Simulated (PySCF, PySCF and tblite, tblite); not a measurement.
# C₄H₁₁BO₂: conformers and averaged spectra, part 2 of 4

PySCF and tblite. Atoms count from 0.

### Step 3. GFN2-xTB relaxation, conformer 3

The job: settings as JSON, then the geometry in Å.

```
{"job": {"xc": "GFN2-xTB", "basis": "xTB", "kind": "relax"}, "charge": 0, "multiplicity": 1}
C     -2.575000     0.629500    -0.289800
C     -1.282900    -0.150800    -0.352400
C     -0.344500     0.220600     0.827900
C      0.945200    -0.585600     0.821700
B      1.928100    -0.195500    -0.357800
O      2.435200     1.170300    -0.472000
O      2.309900    -1.187400    -1.366900
H     -2.373000     1.727100    -0.350300
H     -3.224600     0.336900    -1.142400
H     -3.130400     0.415700     0.660500
H     -1.514700    -1.243200    -0.299800
H     -0.778800     0.053500    -1.309000
H     -0.124500     1.312900     0.798000
H     -0.882800     0.028300     1.778100
H      1.478900    -0.402000     1.787500
H      0.710500    -1.676900     0.785100
H      3.285100     1.166100     0.052400
H      3.129700    -1.613100    -1.000300
```

What it wrote:

```text
step      E/eV     max force
  0    -641.36266    2.732
  1    -641.67191    1.543
  2    -641.77291    0.741
  3    -641.79628    0.652
  4    -641.81929    0.326
  5    -641.83032    0.313
  6    -641.85723    0.592
  7    -641.88500    0.713
  8    -641.92635    0.653
  9    -641.97750    0.758
 10    -642.05852    0.811
 11    -642.14909    1.109
 12    -642.17368    1.843
 13    -642.22766    2.058
 14    -642.39419    0.994
 15    -642.45773    0.721
 16    -642.54541    1.130
 17    -642.59116    0.880
 18    -642.65074    0.484
 19    -642.69337    0.652
 20    -642.71482    0.413
 21    -642.75825    0.382
 22    -642.77805    0.558
 23    -642.78995    0.255
 24    -642.79850    0.204
 25    -642.80497    0.159
 26    -642.80861    0.104
 27    -642.81042    0.092
 28    -642.81146    0.087
 29    -642.81258    0.085
 30    -642.81350    0.056
 31    -642.81410    0.045
 32    -642.81454    0.055
 33    -642.81508    0.076
 34    -642.81583    0.095
 35    -642.81670    0.090
 36    -642.81750    0.069
 37    -642.81823    0.074
 38    -642.81900    0.072
 39    -642.81990    0.090
 40    -642.82087    0.103
 41    -642.82186    0.083
 42    -642.82287    0.085
 43    -642.82394    0.071
 44    -642.82509    0.074
 45    -642.82617    0.074
 46    -642.82699    0.065
 47    -642.82763    0.059
 48    -642.82823    0.051
 49    -642.82883    0.058
 50    -642.82940    0.064
 51    -642.82991    0.057
 52    -642.83037    0.043
 53    -642.83080    0.049
 54    -642.83119    0.049
 55    -642.83154    0.055
 56    -642.83192    0.054
 57    -642.83242    0.064
 58    -642.83306    0.075
 59    -642.83373    0.060
 60    -642.83429    0.062
 61    -642.83486    0.069
 62    -642.83567    0.081
 63    -642.83686    0.095
 64    -642.83818    0.096
 65    -642.83914    0.063
 66    -642.83966    0.055
 67    -642.83998    0.052
 68    -642.84031    0.061
 69    -642.84062    0.039
 70    -642.84062    0.039
 71    -642.84073    0.030
 72    -642.84088    0.021
 73    -642.84093    0.020
 74    -642.84105    0.021
 75    -642.84111    0.021
 76    -642.84118    0.019
 77    -642.84124    0.018
 78    -642.84130    0.019
 79    -642.84134    0.017
 80    -642.84138    0.014
 81    -642.84141    0.014
 82    -642.84145    0.017
 83    -642.84149    0.015
 84    -642.84152    0.011
 85    -642.84154    0.008
 86    -642.84156    0.010
 87    -642.84157    0.011
 88    -642.84159    0.009
 89    -642.84161    0.009
 90    -642.84163    0.009
 91    -642.84164    0.007
 92    -642.84165    0.007
 93    -642.84166    0.006
 94    -642.84167    0.008
 95    -642.84168    0.008
 96    -642.84169    0.008
 97    -642.84170    0.010
 98    -642.84172    0.010
 99    -642.84173    0.008
100    -642.84174    0.008
101    -642.84175    0.009
102    -642.84176    0.007
103    -642.84177    0.009
104    -642.84178    0.008
105    -642.84179    0.010
106    -642.84180    0.011
107    -642.84181    0.010
108    -642.84183    0.011
109    -642.84185    0.014
110    -642.84188    0.018
111    -642.84191    0.017
112    -642.84194    0.010
113    -642.84196    0.009
114    -642.84198    0.012
115    -642.84200    0.014
116    -642.84203    0.016
117    -642.84206    0.017
118    -642.84209    0.013
119    -642.84211    0.011
120    -642.84213    0.012
121    -642.84215    0.011
122    -642.84217    0.012
123    -642.84219    0.010
124    -642.84221    0.011
125    -642.84224    0.013
126    -642.84227    0.013
127    -642.84230    0.013
128    -642.84232    0.012
129    -642.84235    0.013
130    -642.84238    0.014
131    -642.84242    0.014
132    -642.84246    0.013
133    -642.84249    0.014
134    -642.84252    0.014
135    -642.84255    0.023
136    -642.84257    0.010
137    -642.84259    0.009
138    -642.84262    0.014
139    -642.84264    0.012
140    -642.84266    0.008
141    -642.84267    0.006
142    -642.84268    0.007
143    -642.84268    0.007
144    -642.84269    0.005
145    -642.84269    0.005
146    -642.84270    0.005
147    -642.84270    0.007
148    -642.84271    0.007
149    -642.84271    0.005
150    -642.84272    0.005
151    -642.84273    0.007
152    -642.84274    0.012
153    -642.84275    0.015
154    -642.84277    0.012
155    -642.84278    0.008
156    -642.84279    0.009
157    -642.84280    0.009
158    -642.84281    0.010
159    -642.84282    0.007
160    -642.84283    0.008
161    -642.84284    0.011
162    -642.84286    0.010
163    -642.84287    0.006
164    -642.84287    0.004
165    -642.84288    0.004
166    -642.84288    0.006
167    -642.84289    0.008
168    -642.84290    0.008
169    -642.84290    0.006
170    -642.84291    0.005
171    -642.84291    0.004
172    -642.84291    0.005
173    -642.84292    0.004
```

The energy fell by 1.480 eV, and the atoms moved 0.41 Å (root mean square).

GFN2-xTB relaxation, conformer 4:

The job: settings as JSON, then the geometry in Å.

```
{"job": {"xc": "GFN2-xTB", "basis": "xTB", "kind": "relax"}, "charge": 0, "multiplicity": 1}
C     -2.415600    -0.277000     0.600300
C     -1.621100     0.003400    -0.676900
C     -0.221100     0.589500    -0.369000
C      0.721300    -0.421000     0.255600
B      2.183700     0.181700     0.450100
O      2.384900     1.355600     1.286900
O      3.322400    -0.422300    -0.247300
H     -2.488300     0.648400     1.227100
H     -3.446400    -0.594200     0.323800
H     -1.965300    -1.090200     1.199300
H     -1.516500    -0.942100    -1.254800
H     -2.186800     0.720300    -1.289600
H      0.197800     0.942400    -1.326500
H     -0.333800     1.480000     0.287300
H      0.350600    -0.719100     1.269200
H      0.787200    -1.331900    -0.365200
H      2.573700     0.989600     2.193200
H      3.664800    -1.106800     0.393400
```

What it wrote:

```text
step      E/eV     max force
  0    -641.35822    2.784
  1    -641.64655    1.578
  2    -641.74808    0.741
  3    -641.76902    0.616
  4    -641.79185    0.332
  5    -641.80258    0.303
  6    -641.83128    0.579
  7    -641.86226    0.695
  8    -641.91031    0.789
  9    -641.97138    0.801
 10    -642.06595    0.875
 11    -642.15909    1.004
 12    -642.18058    1.817
 13    -642.19914    2.162
 14    -642.39056    0.814
 15    -642.44563    0.787
 16    -642.53855    0.976
 17    -642.58005    0.644
 18    -642.63060    0.952
 19    -642.66761    0.455
 20    -642.69356    0.331
 21    -642.72779    0.446
 22    -642.75518    0.389
 23    -642.76926    0.357
 24    -642.77967    0.201
 25    -642.78600    0.203
 26    -642.79011    0.161
 27    -642.79241    0.087
 28    -642.79352    0.079
 29    -642.79439    0.082
 30    -642.79558    0.097
 31    -642.79671    0.072
 32    -642.79789    0.068
 33    -642.79910    0.094
 34    -642.80061    0.162
 35    -642.80264    0.203
 36    -642.80502    0.180
 37    -642.80700    0.095
 38    -642.80820    0.070
 39    -642.80900    0.084
 40    -642.80975    0.089
 41    -642.81054    0.072
 42    -642.81133    0.060
 43    -642.81212    0.066
 44    -642.81298    0.086
 45    -642.81394    0.096
 46    -642.81482    0.083
 47    -642.81546    0.055
 48    -642.81590    0.046
 49    -642.81625    0.038
 50    -642.81625    0.038
 51    -642.81638    0.032
 52    -642.81666    0.034
 53    -642.81676    0.030
 54    -642.81693    0.027
 55    -642.81703    0.026
 56    -642.81717    0.027
 57    -642.81728    0.027
 58    -642.81737    0.024
 59    -642.81744    0.018
 60    -642.81752    0.027
 61    -642.81762    0.033
 62    -642.81770    0.026
 63    -642.81776    0.016
 64    -642.81780    0.016
 65    -642.81784    0.017
 66    -642.81788    0.018
 67    -642.81791    0.016
 68    -642.81794    0.012
 69    -642.81796    0.010
 70    -642.81798    0.009
 71    -642.81799    0.011
 72    -642.81801    0.013
 73    -642.81803    0.012
 74    -642.81805    0.014
 75    -642.81808    0.013
 76    -642.81811    0.015
 77    -642.81814    0.016
 78    -642.81818    0.013
 79    -642.81821    0.017
 80    -642.81824    0.016
 81    -642.81827    0.016
 82    -642.81830    0.015
 83    -642.81833    0.012
 84    -642.81835    0.010
 85    -642.81836    0.010
 86    -642.81838    0.013
 87    -642.81840    0.013
 88    -642.81842    0.012
 89    -642.81843    0.012
 90    -642.81845    0.012
 91    -642.81846    0.009
 92    -642.81846    0.006
 93    -642.81847    0.005
 94    -642.81847    0.006
 95    -642.81848    0.008
 96    -642.81849    0.011
 97    -642.81850    0.012
 98    -642.81852    0.009
 99    -642.81854    0.011
100    -642.81857    0.013
101    -642.81860    0.015
102    -642.81865    0.016
103    -642.81872    0.020
104    -642.81882    0.031
105    -642.81895    0.031
106    -642.81905    0.020
107    -642.81912    0.017
108    -642.81918    0.017
109    -642.81922    0.021
110    -642.81927    0.019
111    -642.81931    0.015
112    -642.81936    0.025
113    -642.81943    0.024
114    -642.81952    0.023
115    -642.81959    0.017
116    -642.81963    0.017
117    -642.81969    0.021
118    -642.81974    0.022
119    -642.81981    0.013
120    -642.81983    0.013
121    -642.81986    0.013
122    -642.81989    0.013
123    -642.81992    0.011
124    -642.81994    0.015
125    -642.81998    0.019
126    -642.82002    0.018
127    -642.82008    0.020
128    -642.82006    0.046
129    -642.82016    0.016
130    -642.82020    0.014
131    -642.82030    0.017
132    -642.82034    0.017
133    -642.82040    0.012
134    -642.82041    0.011
135    -642.82043    0.009
136    -642.82045    0.012
137    -642.82047    0.009
138    -642.82048    0.007
139    -642.82049    0.009
140    -642.82051    0.011
141    -642.82054    0.017
142    -642.82057    0.018
143    -642.82059    0.012
144    -642.82061    0.011
145    -642.82064    0.011
146    -642.82067    0.016
147    -642.82070    0.016
148    -642.82073    0.014
149    -642.82075    0.011
150    -642.82079    0.013
151    -642.82085    0.019
152    -642.82092    0.015
153    -642.82098    0.017
154    -642.82104    0.017
155    -642.82110    0.020
156    -642.82117    0.026
157    -642.82125    0.025
158    -642.82133    0.021
159    -642.82142    0.022
160    -642.82148    0.019
161    -642.82153    0.018
162    -642.82156    0.013
163    -642.82159    0.012
164    -642.82162    0.015
165    -642.82164    0.013
166    -642.82166    0.012
167    -642.82167    0.013
168    -642.82169    0.014
169    -642.82171    0.012
170    -642.82173    0.010
171    -642.82175    0.012
172    -642.82178    0.015
173    -642.82182    0.019
174    -642.82186    0.018
175    -642.82190    0.018
176    -642.82184    0.054
177    -642.82196    0.014
178    -642.82198    0.013
179    -642.82209    0.034
180    -642.82214    0.017
181    -642.82220    0.015
182    -642.82223    0.053
183    -642.82228    0.015
184    -642.82231    0.009
185    -642.82232    0.034
186    -642.82234    0.018
187    -642.82236    0.010
188    -642.82239    0.008
189    -642.82241    0.015
190    -642.82243    0.012
191    -642.82245    0.011
192    -642.82246    0.009
193    -642.82247    0.013
194    -642.82248    0.016
195    -642.82250    0.018
196    -642.82252    0.013
197    -642.82253    0.009
198    -642.82254    0.008
199    -642.82256    0.013
200    -642.82257    0.008
201    -642.82258    0.015
202    -642.82259    0.008
203    -642.82260    0.010
204    -642.82262    0.011
205    -642.82263    0.009
206    -642.82264    0.014
207    -642.82265    0.007
208    -642.82265    0.006
209    -642.82266    0.010
210    -642.82267    0.008
211    -642.82268    0.007
212    -642.82269    0.006
213    -642.82269    0.012
214    -642.82269    0.003
```

Relaxing gained 1.464 eV and moved the atoms by 0.59 Å on average (rms).

### Step 4. GFN2-xTB relaxation, conformer 5

The job: settings as JSON, then the geometry in Å.

```
{"job": {"xc": "GFN2-xTB", "basis": "xTB", "kind": "relax"}, "charge": 0, "multiplicity": 1}
C     -2.548500    -0.819700    -0.041700
C     -1.090800    -0.667900     0.328400
C     -0.550100     0.724000    -0.008800
C      0.885100     0.960400     0.449400
B      1.965400     0.205100    -0.448400
O      2.896800     0.987600    -1.264000
O      2.058100    -1.248100    -0.457900
H     -2.685300    -0.653600    -1.127800
H     -2.903600    -1.841600     0.216900
H     -3.178000    -0.080600     0.520500
H     -0.980600    -0.855500     1.428000
H     -0.510000    -1.449100    -0.205700
H     -0.641100     0.902500    -1.098700
H     -1.198000     1.482700     0.487700
H      1.098500     2.050500     0.416300
H      1.005600     0.629900     1.525600
H      3.678200     1.147500    -0.661600
H      2.689400    -1.467700     0.277500
```

What it wrote:

```text
step      E/eV     max force
  0    -641.34099    2.718
  1    -641.63481    1.537
  2    -641.73120    0.733
  3    -641.75604    0.680
  4    -641.77992    0.356
  5    -641.79248    0.328
  6    -641.81810    0.571
  7    -641.84696    0.717
  8    -641.88932    0.693
  9    -641.94172    0.711
 10    -642.02035    0.791
 11    -642.10638    0.895
 12    -642.17876    1.392
 13    -641.62869    3.919
 14    -642.29526    0.966
 15    -642.34946    0.710
 16    -642.47647    1.315
 17    -642.54208    0.511
 18    -642.59586    0.566
 19    -642.66167    0.525
 20    -642.68654    0.354
 21    -642.72726    0.372
 22    -642.75515    0.361
 23    -642.77177    0.316
 24    -642.78220    0.243
 25    -642.78940    0.195
 26    -642.79448    0.165
 27    -642.79664    0.100
 28    -642.79738    0.064
 29    -642.79811    0.059
 30    -642.79892    0.066
 31    -642.79961    0.072
 32    -642.80027    0.087
 33    -642.80106    0.087
 34    -642.80209    0.098
 35    -642.80335    0.097
 36    -642.80465    0.071
 37    -642.80584    0.069
 38    -642.80687    0.070
 39    -642.80786    0.078
 40    -642.80889    0.076
 41    -642.80989    0.065
 42    -642.81068    0.051
 43    -642.81117    0.045
 44    -642.81150    0.040
 45    -642.81179    0.042
 46    -642.81207    0.040
 47    -642.81207    0.040
 48    -642.81217    0.026
 49    -642.81233    0.038
 50    -642.81247    0.035
 51    -642.81262    0.032
 52    -642.81280    0.035
 53    -642.81300    0.035
 54    -642.81324    0.038
 55    -642.81347    0.042
 56    -642.81368    0.035
 57    -642.81388    0.033
 58    -642.81409    0.036
 59    -642.81430    0.035
 60    -642.81446    0.030
 61    -642.81457    0.025
 62    -642.81469    0.028
 63    -642.81483    0.029
 64    -642.81499    0.034
 65    -642.81516    0.028
 66    -642.81533    0.030
 67    -642.81557    0.043
 68    -642.81588    0.048
 69    -642.81624    0.054
 70    -642.81657    0.042
 71    -642.81683    0.036
 72    -642.81704    0.036
 73    -642.81721    0.031
 74    -642.81736    0.026
 75    -642.81747    0.028
 76    -642.81760    0.027
 77    -642.81775    0.032
 78    -642.81792    0.031
 79    -642.81809    0.033
 80    -642.81825    0.034
 81    -642.81841    0.041
 82    -642.81857    0.042
 83    -642.81872    0.037
 84    -642.81888    0.033
 85    -642.81902    0.033
 86    -642.81915    0.031
 87    -642.81925    0.023
 88    -642.81932    0.020
 89    -642.81937    0.016
 90    -642.81942    0.015
 91    -642.81947    0.015
 92    -642.81952    0.017
 93    -642.81956    0.016
 94    -642.81960    0.011
 95    -642.81962    0.011
 96    -642.81965    0.013
 97    -642.81968    0.017
 98    -642.81973    0.019
 99    -642.81981    0.023
100    -642.81989    0.020
101    -642.81997    0.022
102    -642.82005    0.022
103    -642.82013    0.023
104    -642.82022    0.024
105    -642.82032    0.025
106    -642.82043    0.028
107    -642.82055    0.026
108    -642.82069    0.033
109    -642.82080    0.030
110    -642.82088    0.027
111    -642.82094    0.025
112    -642.82101    0.020
113    -642.82109    0.024
114    -642.82114    0.016
115    -642.82117    0.011
116    -642.82118    0.011
117    -642.82120    0.011
118    -642.82122    0.011
119    -642.82123    0.010
120    -642.82124    0.008
121    -642.82125    0.008
122    -642.82126    0.008
123    -642.82126    0.007
124    -642.82127    0.008
125    -642.82128    0.008
126    -642.82129    0.009
127    -642.82131    0.010
128    -642.82132    0.013
129    -642.82134    0.013
130    -642.82135    0.011
131    -642.82137    0.009
132    -642.82138    0.008
133    -642.82139    0.007
134    -642.82140    0.006
135    -642.82140    0.005
136    -642.82141    0.005
137    -642.82141    0.004
138    -642.82142    0.004
```

Gain 1.480 eV; displacement 0.38 Å root mean square.

(Continued in part 3 of 4.)
